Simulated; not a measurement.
# A two-dimensional sheet of Te₂Pt of the 1T type: a line through an energy map

Method: DFT PBE+D3(BJ), scalar-relativistic, plane waves, PAW.

### Step 1. The system as given

Symmetry: P-3m1, No. 164, trigonal system. The conventional cell has a = 3.735 Å, b = 3.735 Å, c = 32.000 Å, α = 90.00°, β = 90.00°, γ = 120.00°. Pt (site symmetry -3m) is surrounded by 6 Te at 2.60 Å. Te (site symmetry 3m) is surrounded by 3 Pt at 2.60 Å.

Coordinates:

```
CELL_PARAMETERS angstrom
3.73500 0.00000 0.00000
-1.86750 3.23460 0.00000
0.00000 0.00000 32.00000
ATOMIC_POSITIONS crystal
Pt 0.00000 0.00000 0.50000
Te 0.33333 0.66667 0.54516
Te 0.66667 0.33333 0.45484
```


### Step 2. The scan

Atoms count from 1 in the order of the input.

The lattice constant and the thickness of a sheet are varied, nothing relaxed.

The axes are (1) lattice constant a of the sheet (both vectors scaled alike): 7 values from 3.735 to 4.212 Å; (2) thickness: height of Te2 above Te3, all heights scaled alike: 7 values from 2.597 to 3.036 Å.

Nothing else is relaxed. Points are written as (first, second).

### Step 3. The run at (3.735 Å, 2.890 Å)

Along c the cell is not periodic, so the sheet has no images above or below.

Contents of input.yaml:

```yaml
crystal:
  lattice:
    - [3.735, 0.0, 0.0]
    - [-1.8675, 3.2346048831, 0.0]
    - [0.0, 0.0, 32.0]
  atoms:
    - { symbol: Pt, position: [0.0, 0.0, 0.5] }
    - { symbol: Te, position: [0.3333333333, 0.6666666667, 0.54515625] }
    - { symbol: Te, position: [0.6666666667, 0.3333333333, 0.45484375] }
  periodic: [true, true, false]
basis:
  ecutwfc: 420
kpoints:
  mp_grid: { grid: [9, 9, 1] }
hamiltonian:
  xc: pbe
  dispersion: d3bj
scf:
  occupations: { method: gaussian, width: 0.02 }
output:
  forces: true
  stress: true
  eigenvalues: true
```

Command:

```bash
$ dft run input.yaml --threads 1 --pin off --max-ram 3072MiB --backend cpu --events-out ev --progress --plain --runs-dir out
```

What time and memory should one allow on 1 thread of Arm Neoverse V2, shared host?

About 7.9 s, with a peak of 0.54 GiB.
